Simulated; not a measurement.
# HfTi3O8: the cost of one run

Computed with an electronic-structure code (DFT PBE, scalar-relativistic, plane waves, PAW, unless a step's input says otherwise).

### Step 1. The system as given

Symmetry: P2, No. 3, monoclinic system. The conventional cell has a = 4.674 Å, b = 5.636 Å, c = 5.007 Å, α = 90.00°, β = 90.75°, γ = 90.00°. Around Hf (site symmetry 2) lie 6 O at 2.03 to 2.19 Å. Ti (site symmetry 2) is surrounded by 6 O at 1.86 to 2.19 Å. Ti (site symmetry 2) has 6 O at 1.87 to 2.17 Å in its first shell of neighbours. Ti (site symmetry 2) is surrounded by 6 O at 1.90 to 2.06 Å. Around O (site symmetry 1) lie 2 Ti at 1.86 to 2.17 Å and 1 Hf at 2.07 Å. O (site symmetry 1) is surrounded by 2 Ti at 1.90 to 1.99 Å and 1 Hf at 2.19 Å. O (site symmetry 1) is surrounded by 2 Ti at 1.94 to 2.06 Å and 1 Hf at 2.03 Å. O (site symmetry 1) has 3 Ti at 1.87 to 2.19 Å in its first shell of neighbours.

Structure file:

```
Hf Ti O
1.0
     4.67418    0.00000   -0.00056
     0.00000    5.63552    0.00000
    -0.06452    0.00000    5.00663
Hf Ti O
1 3 8
Cartesian
  2.3371 3.2263 -0.0003
  -0.0323 2.4015 2.5033
  2.3048 5.2796 2.5030
  0.0000 0.4323 0.0000
  1.1970 3.5748 3.2698
  3.4127 3.5748 1.7363
  1.2548 4.9232 0.8545
  3.3549 4.9232 4.1516
  0.9759 2.0124 0.8950
  3.6337 2.0124 4.1110
  1.0630 0.7262 3.3846
  3.5467 0.7262 1.6215
```

The cell was relaxed beforehand at this level, from a generated guess; it is a trial structure. At a tolerance of 0.02 Å it has space group P2 (No. 3); it has 10.99 Å³/atom, an uncorrected energy of -3.12 eV/atom over the elements.

### Step 2. Bands, states and charges

input.yaml reads:

```yaml
crystal:
  lattice:
    - [4.6741847552, 0.0, -0.0005608021]
    - [0.0, 5.6355218846, 0.0]
    - [-0.0645170462, 0.0, 5.0066254457]
  atoms:
    - { symbol: Hf, position: [0.5, 0.5724904336, 0.0] }
    - { symbol: Ti, position: [0.0, 0.4261417324, 0.5] }
    - { symbol: Ti, position: [0.5, 0.9368482638, 0.5] }
    - { symbol: Ti, position: [0.0, 0.076710517, 0.0] }
    - { symbol: O, position: [0.265098336, 0.6343406446, 0.6531188525] }
    - { symbol: O, position: [0.734901664, 0.6343406446, 0.3468811475] }
    - { symbol: O, position: [0.2708013744, 0.8736000932, 0.1707007708] }
    - { symbol: O, position: [0.7291986256, 0.8736000932, 0.8292992292] }
    - { symbol: O, position: [0.2112584212, 0.357096184, 0.1787927648] }
    - { symbol: O, position: [0.7887415788, 0.357096184, 0.8212072352] }
    - { symbol: O, position: [0.2367520545, 0.1288671942, 0.676044597] }
    - { symbol: O, position: [0.7632479455, 0.1288671942, 0.323955403] }
basis:
  ecutwfc: 420
kpoints:
  mp_grid: { grid: [6, 4, 6] }
  band_path:
    path:
      - [0.0, 0.0, 0.0]
      - [0.0, 0.5, 0.0]
      - [0.0, 0.5, 0.5]
      - [0.0, 0.0, 0.5]
      - [0.0, 0.0, 0.0]
      - [-0.5, 0.0, 0.5]
      - [-0.5, 0.5, 0.5]
      - [0.0, 0.5, 0.0]
      - [-0.5, 0.5, 0.0]
      - [-0.5, 0.0, 0.0]
      - [0.0, 0.0, 0.0]
    npoints: 10
hamiltonian:
  xc: pbe
scf:
  occupations: { method: gaussian, width: 0.02 }
  n_extra_bands: 30
output:
  forces: true
  stress: true
  eigenvalues: true
  populations: true
  dos: { projected: true, de: 0.02, nscf_kmesh: { grid: [9, 6, 9] } }
  bader: false
  write_density: true
  write_potential: true
  elf: true
  volumetric_format: npy
```

The run is started by

```
dft run input.yaml --threads 4 --pin off --max-ram 8192MiB --backend cpu --events-out ev --progress --plain --runs-dir out
```

What time and memory should one allow on 4 threads of Intel Xeon at 2.50GHz (Skylake/Cascade Lake), shared host?

About 2.3 min, with a peak of 1.5 GiB.
